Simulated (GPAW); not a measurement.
# SiSe (P-6m2) in GPAW: notebook, part 2 of 3

GPAW 26.7.0.

### 3 Relaxation of cell and atoms, LDA, target pressure 2 GPa, at which the enthalpy is minimised

File run.py:

```python
from ase import Atoms
from ase.filters import FrechetCellFilter
from ase.io import write
from ase.optimize import BFGS
from ase.units import GPa
from gpaw import GPAW, PW

atoms = Atoms(['Si', 'Se'],
              cell=[[3.5951980377, 0.0, 0.0],
                    [-1.7975990189, 3.1135328323, 0.0],
                    [0.0, 0.0, 3.59873]],
              scaled_positions=[[0.66667, 0.33333, 0.5],
                                [0.0000033333, -0.0000033333, 0.0]],
              pbc=True)

calc = GPAW(mode=PW(600),
            xc='LDA',
            kpts={'size': (7, 7, 6), 'gamma': True},
            occupations={'name': 'fermi-dirac', 'width': 0.05},
            nbands=13,
            convergence={'density': 1e-05, 'forces': 0.0001},
            maxiter=150,
            txt='gpaw.txt')
atoms.calc = calc
opt = BFGS(FrechetCellFilter(atoms, scalar_pressure=2 * GPa), trajectory='relax.traj', logfile='-')
done = opt.run(fmax=0.02, steps=60)
calc.write('gs.gpw')
write('result.traj', atoms)
print('Converged:', done)
print('Cell:', atoms.cell.cellpar().round(4))
print('Volume:', round(atoms.get_volume(), 4))
print(atoms.get_scaled_positions().round(5))
```

Potentials or basis: the program's PAW data sets (release 1.2.1) made for this functional, pw.

Command:

```bash
$ OMP_NUM_THREADS=1 python run.py
```

gpaw.txt:

```text
__  _  _
 | _ |_)|_||  |
 |__||  | ||/\| - 26.7.0

Input parameters:
  mode=PW(ecut=600.0),
  convergence={'density': 1e-05, 'forces': 0.0001},
  kpts=MonkhorstPack(size=(7, 7, 6), gamma=True),
  maxiter=150,
  nbands=13,
  occupations=Occupations(name='fermi-dirac', width=0.05),
  xc=XC(name='LDA')

Diagonalizing LCAO Hamiltonian
Converting LCAO to pw mode

            Si

       Se

Atoms  # Å, Bohr magnetons
|   | symbol |        x |         y |        z |    initial magnetic moments |
|---|--------|----------|-----------|----------|-----------------------------|
| 0 |     Si | 1.797617 |  1.037834 | 1.799365 | ( 0.0000,  0.0000,  0.0000) |
| 1 |     Se | 0.000018 | -0.000010 | 0.000000 | ( 0.0000,  0.0000,  0.0000) |

Unit cell  # Å
| periodic |         x |        y |        z |  lengths |     angles |
|----------|-----------|----------|----------|----------|------------|
|      yes |  3.595198 | 0.000000 | 0.000000 | 3.595198 |  90.000000 |
|      yes | -1.797599 | 3.113533 | 0.000000 | 3.595198 |  90.000000 |
|      yes |  0.000000 | 0.000000 | 3.598730 | 3.598730 | 120.000000 |

Number of symmetries: 4
Symmetry operations  # r_c * U_cc + t_c -> r_c
|   | kind |            matrix            |
|---|------|------------------------------|
| 0 |  E   |  1, 0, 0,  0, 1, 0,  0, 0, 1 |
| 1 |  σ   |  1, 0, 0,  0, 1, 0,  0, 0,-1 |
| 2 |  σ   |  0,-1, 0, -1, 0, 0,  0, 0, 1 |
| 3 |  C2  |  0,-1, 0, -1, 0, 0,  0, 0,-1 |
[... 169 lines left out ...]
|          1 |         2.099 |     2.000 |
|          2 |         3.188 |     2.000 |
|          3 |         5.096 |     2.000 |
|          4 |         5.096 |     2.000 |
|          5 |         9.748 |     0.000 |
|          6 |         9.748 |     0.000 |
|          7 |        10.360 |     0.000 |
|          8 |        13.511 |     0.000 |
|          9 |        14.788 |     0.000 |
|         10 |        17.503 |     0.000 |
|         11 |        17.503 |     0.000 |
|         12 |        18.361 |     0.000 |

No gap
No difference between direct/indirect transitions

Stress tensor  # eV/Ang^3
|        x |        y |        z |
|----------|----------|----------|
| 0.026202 | 0.000000 | 0.000000 |
| 0.000000 | 0.026202 | 0.000000 |
| 0.000000 | 0.000000 | 0.030571 |

Forces  # eV/Ang
|        x |       y |       z |
|----------|---------|---------|
| -0.00000 | 0.00000 | 0.00000 |  # Si   0
| -0.00000 | 0.00000 | 0.00000 |  # Se   1

Interpolating wave functions to new cell

            Si

       Se

Atoms  # Å, Bohr magnetons
|   | symbol |        x |         y |        z |    initial magnetic moments |
|---|--------|----------|-----------|----------|-----------------------------|
| 0 |     Si | 1.787640 |  1.032074 | 1.788254 | ( 0.0000,  0.0000,  0.0000) |
| 1 |     Se | 0.000018 | -0.000010 | 0.000000 | ( 0.0000,  0.0000,  0.0000) |
[... 185 lines left out ...]
|          1 |         2.389 |     2.000 |
|          2 |         3.343 |     2.000 |
|          3 |         5.275 |     2.000 |
|          4 |         5.275 |     2.000 |
|          5 |         9.978 |     0.000 |
|          6 |         9.978 |     0.000 |
|          7 |        10.519 |     0.000 |
|          8 |        13.863 |     0.000 |
|          9 |        15.028 |     0.000 |
|         10 |        17.807 |     0.000 |
|         11 |        17.807 |     0.000 |
|         12 |        18.625 |     0.000 |

No gap
No difference between direct/indirect transitions

Stress tensor  # eV/Ang^3
|        x |        y |        z |
|----------|----------|----------|
| 0.021292 | 0.000000 | 0.000000 |
| 0.000000 | 0.021292 | 0.000000 |
| 0.000000 | 0.000000 | 0.020580 |

Forces  # eV/Ang
|        x |        y |       z |
|----------|----------|---------|
| -0.00000 |  0.00000 | 0.00000 |  # Si   0
|  0.00000 | -0.00000 | 0.00000 |  # Se   1

Interpolating wave functions to new cell
[... 659 lines left out ...]
Stress tensor  # eV/Ang^3
|         x |         y |         z |
|-----------|-----------|-----------|
| -0.005795 | -0.000000 |  0.000000 |
| -0.000000 | -0.005795 |  0.000000 |
|  0.000000 |  0.000000 | -0.014863 |

Forces  # eV/Ang
|       x |        y |       z |
|---------|----------|---------|
| 0.00000 | -0.00000 | 0.00000 |  # Si   0
| 0.00000 | -0.00000 | 0.00000 |  # Se   1

Interpolating wave functions to new cell

            Si

       Se

Atoms  # Å, Bohr magnetons
|   | symbol |        x |         y |         z |    initial magnetic moments |
|---|--------|----------|-----------|-----------|-----------------------------|
| 0 |     Si | 1.728800 |  0.998103 |  1.770117 | ( 0.0000,  0.0000,  0.0000) |
| 1 |     Se | 0.000017 | -0.000010 | -0.000000 | ( 0.0000,  0.0000,  0.0000) |
[... 647 lines left out ...]
Stress tensor  # eV/Ang^3
|         x |         y |         z |
|-----------|-----------|-----------|
| -0.012488 | -0.000000 |  0.000000 |
| -0.000000 | -0.012488 |  0.000000 |
|  0.000000 |  0.000000 | -0.012396 |

Forces  # eV/Ang
|        x |       y |       z |
|----------|---------|---------|
| -0.00000 | 0.00000 | 0.00000 |  # Si   0
| -0.00000 | 0.00000 | 0.00000 |  # Se   1

# Writing to gs.gpw (mode='')
```

stdout:

```text
Step          Energy          fmax
BFGS:    0       -9.262332        0.867176
BFGS:    1       -9.287846        0.668598
BFGS:    2       -9.337079        0.376132
BFGS:    3       -9.339140        0.255884
BFGS:    4       -9.342866        0.123225
BFGS:    5       -9.344553        0.051947
BFGS:    6       -9.344812        0.020368
BFGS:    7       -9.344823        0.001582
Converged: True
Cell: [  3.449    3.449    3.5379  90.      90.     120.    ]
Volume: 36.4468
[[0.66667 0.33333 0.5    ]
 [0.      1.      0.     ]]
```

Wall time 85 s (1 thread of Arm Neoverse V2, shared host); peak memory 0.29 GiB.

What came out:

| Property | Result |
| --- | --- |
| Free energy | -9.7998 eV |
| Relaxed volume | 18.22 Å³/atom |
| Relaxed cell | a = 3.449 Å, b = 3.449 Å, c = 3.538 Å, α = 90.00°, β = 90.00°, γ = 120.00° |
| Space group after relaxing (to 0.05 Å) | P-6m2 (No. 187) |
| Energy change on relaxing (the enthalpy is what falls) | -17.3 meV/atom |
| Ionic steps | 8 |
| Pressure after relaxing | 2.0 GPa |
| Band gap on the k mesh | none (metal or under the smearing width) |

The path:
```tsv
step	energy change (eV)	largest force (eV/Å)	pressure (GPa)	volume (Å³)
1	0.0000	0.0000	-4.43	40.28
2	-0.0170	0.0000	-3.37	39.59
3	-0.0275	0.0000	2.54	36.56
4	-0.0322	0.0000	1.99	36.75
5	-0.0375	0.0000	1.41	36.85
6	-0.0369	0.0000	1.56	36.65
7	-0.0350	0.0000	1.90	36.49
8	-0.0346	0.0000	2.00	36.45
```

Final structure:
```
Si Se
1.0
     3.44898    0.00000    0.00000
    -1.72449    2.98691    0.00000
     0.00000    0.00000    3.53791
Si Se
1 1
Direct
  0.66667 0.33333 0.50000
  0.00000 0.00000 0.00000
```

Levels at points of the mesh, in eV from the Fermi level:
```
           k point  band 3  band 4  band 5  band 6  band 7  band 8
(0.00, 0.00, 0.00)   -4.28   -1.70   -1.70    3.18    3.18    3.35
(0.00, 0.00, 0.50)   -0.59   -0.59    2.11    2.83    3.12    3.12
```

Caveat: the real-space grid changes only in steps as the cell moves.

### 4 Relaxation of cell and atoms, LDA, target pressure 5 GPa, at which the enthalpy is minimised

Changes to run.py since step 3:

```diff
@@ -24,3 +24,3 @@
 atoms.calc = calc
-opt = BFGS(FrechetCellFilter(atoms, scalar_pressure=2 * GPa), trajectory='relax.traj', logfile='-')
+opt = BFGS(FrechetCellFilter(atoms, scalar_pressure=5 * GPa), trajectory='relax.traj', logfile='-')
 done = opt.run(fmax=0.02, steps=60)
```

Command:

```bash
$ OMP_NUM_THREADS=1 python run.py
```

It took 85 s on 1 thread of Arm Neoverse V2, shared host; peak memory 0.26 GiB.

It converged, with:

```
Free energy                                            : -9.7725 eV
Relaxed volume                                         : 17.59 Å³/atom
Relaxed cell                                           : a = 3.399 Å, b = 3.399 Å, c = 3.517 Å, α = 90.00°, β = 90.00°, γ = 120.00°
Space group after relaxing (to 0.05 Å)                 : P-6m2 (No. 187)
Energy change on relaxing (the enthalpy is what falls) : -3.4 meV/atom
Ionic steps                                            : 8
Pressure after relaxing                                : 5.0 GPa
Band gap on the k mesh                                 : none (metal or under the smearing width)
```

The path:
| step | energy change (eV) | largest force (eV/Å) | pressure (GPa) | volume (Å³) |
| --- | --- | --- | --- | --- |
| 1 | 0.0000 | 0.0000 | -4.43 | 40.28 |
| 2 | -0.0232 | 0.0000 | -2.85 | 39.27 |
| 3 | 0.0092 | 0.0000 | 5.93 | 35.17 |
| 4 | -0.0045 | 0.0000 | 5.07 | 35.46 |
| 5 | -0.0179 | 0.0000 | 4.16 | 35.66 |
| 6 | -0.0150 | 0.0000 | 4.33 | 35.47 |
| 7 | -0.0082 | 0.0000 | 4.86 | 35.23 |
| 8 | -0.0068 | 0.0000 | 4.99 | 35.19 |

Final structure:
```
Si Se
1.0
     3.39889    0.00000    0.00000
    -1.69945    2.94353    0.00000
     0.00000    0.00000    3.51689
Si Se
1 1
Direct
  0.66667 0.33333 0.50000
  0.00000 0.00000 0.00000
```

Levels at points of the mesh, in eV from the Fermi level:
| k point | band 2 | band 3 | band 4 | band 5 | band 6 | band 7 | band 8 | band 9 |
| --- | --- | --- | --- | --- | --- | --- | --- | --- |
| (0.00, 0.00, 0.00) | -4.51 | -4.39 | -1.65 | -1.65 | 3.30 | 3.30 | 3.34 | 7.81 |
| (0.00, 0.00, 0.50) | -10.88 | -0.53 | -0.53 | 2.37 | 3.13 | 3.27 | 3.27 | 7.56 |

Caveat: the real-space grid changes only in steps as the cell moves.

### 5 Relaxation of cell and atoms, LDA, target pressure 10 GPa, at which the enthalpy is minimised

Changes to run.py since step 4:

```diff
@@ -24,3 +24,3 @@
 atoms.calc = calc
-opt = BFGS(FrechetCellFilter(atoms, scalar_pressure=5 * GPa), trajectory='relax.traj', logfile='-')
+opt = BFGS(FrechetCellFilter(atoms, scalar_pressure=10 * GPa), trajectory='relax.traj', logfile='-')
 done = opt.run(fmax=0.02, steps=60)
```

Command:

```bash
$ OMP_NUM_THREADS=1 python run.py
```

Wall time 85 s (1 thread of Arm Neoverse V2, shared host); peak memory 0.25 GiB.

It converged, with:

* Free energy: -9.6917 eV
* Relaxed volume: 16.72 Å³/atom
* Relaxed cell: a = 3.330 Å, b = 3.330 Å, c = 3.483 Å, α = 90.00°, β = 90.00°, γ = 120.00°
* Space group after relaxing (to 0.05 Å): P-6m2 (No. 187)
* Energy change on relaxing (the enthalpy is what falls): +37.5 meV/atom
* Ionic steps: 8
* Pressure after relaxing: 10.0 GPa
* Band gap on the k mesh: none (metal or under the smearing width)

Step by step:
```
step  energy change (eV)  largest force (eV/Å)  pressure (GPa)  volume (Å³)
   1              0.0000                0.0000           -4.43        40.28
   2             -0.0310                0.0000           -1.94        38.75
   3              0.1104                0.0000           11.48        33.23
   4              0.0792                0.0000           10.05        33.64
   5              0.0569                0.0000            9.17        33.86
   6              0.0548                0.0000            8.98        33.78
   7              0.0684                0.0000            9.65        33.55
   8              0.0751                0.0000           10.01        33.44
```

Final structure:
```
Si Se
1.0
     3.32965    0.00000    0.00000
    -1.66483    2.88357    0.00000
     0.00000    0.00000    3.48307
Si Se
1 1
Cartesian
  1.6648 0.9612 1.7415
  0.0000 0.0000 0.0000
```

Levels at points of the mesh, in eV from the Fermi level:
```
           k point  band 1  band 2  band 3  band 4  band 5  band 6  band 7  band 8  band 9
(0.00, 0.00, 0.00)  -16.82   -4.86   -4.30   -1.63   -1.63    3.30    3.42    3.42    8.27
(0.00, 0.00, 0.50)  -15.38  -11.34   -0.46   -0.46    2.74    3.45    3.45    3.54    7.60
```

Caveat: the real-space grid changes only in steps as the cell moves; the volume moved by over 15 % at a fixed basis, so the end points are rough.

### 6 Relaxation of cell and atoms, LDA, target pressure 20 GPa, at which the enthalpy is minimised

Changes to run.py since step 5:

```diff
@@ -24,3 +24,3 @@
 atoms.calc = calc
-opt = BFGS(FrechetCellFilter(atoms, scalar_pressure=10 * GPa), trajectory='relax.traj', logfile='-')
+opt = BFGS(FrechetCellFilter(atoms, scalar_pressure=20 * GPa), trajectory='relax.traj', logfile='-')
 done = opt.run(fmax=0.02, steps=60)
```

Potentials or basis: the program's PAW data sets (release 1.2.1) made for this functional, pw.

Command:

```bash
$ OMP_NUM_THREADS=1 python run.py
```

It took 79 s on 1 thread of Arm Neoverse V2, shared host; peak memory 0.24 GiB.

Results (log left out):

```
Free energy                                            : -9.4522 eV
Relaxed volume                                         : 15.42 Å³/atom
Relaxed cell                                           : a = 3.227 Å, b = 3.227 Å, c = 3.420 Å, α = 90.00°, β = 90.00°, γ = 120.00°
Space group after relaxing (to 0.05 Å)                 : P-6m2 (No. 187)
Energy change on relaxing (the enthalpy is what falls) : +157.8 meV/atom
Ionic steps                                            : 8
Pressure after relaxing                                : 19.9 GPa
Band gap on the k mesh                                 : none (metal or under the smearing width)
```

The path:
```csv
step,energy change (eV),largest force (eV/Å),pressure (GPa),volume (Å³)
1,0.0000,0.0000,-4.43,40.28
2,-0.0369,0.0000,0.02,37.72
3,0.4111,0.0000,22.92,30.33
4,0.3251,0.0000,19.95,30.93
5,0.3016,0.0000,19.33,31.06
6,0.2934,0.0000,19.26,31.03
7,0.3102,0.0000,19.69,30.88
8,0.3157,0.0000,19.94,30.84
```

Final structure:
```
Si Se
1.0
     3.22664    0.00000    0.00000
    -1.61332    2.79435    0.00000
     0.00000    0.00000    3.42021
Si Se
1 1
Direct
  0.66667 0.33333 0.50000
  0.00000 0.00000 0.00000
```

Levels at points of the mesh, in eV from the Fermi level:
| k point | band 1 | band 2 | band 3 | band 4 | band 5 | band 6 | band 7 | band 8 | band 9 |
| --- | --- | --- | --- | --- | --- | --- | --- | --- | --- |
| (0.00, 0.00, 0.00) | -17.70 | -5.47 | -4.21 | -1.67 | -1.67 | 3.22 | 3.54 | 3.54 | 8.75 |
| (0.00, 0.00, 0.50) | -16.11 | -12.15 | -0.42 | -0.42 | 3.30 | 3.69 | 3.69 | 4.17 | 7.60 |

Caveat: the real-space grid changes only in steps as the cell moves; the volume moved by over 15 % at a fixed basis, so the end points are rough.

(Continued in part 3 of 3.)
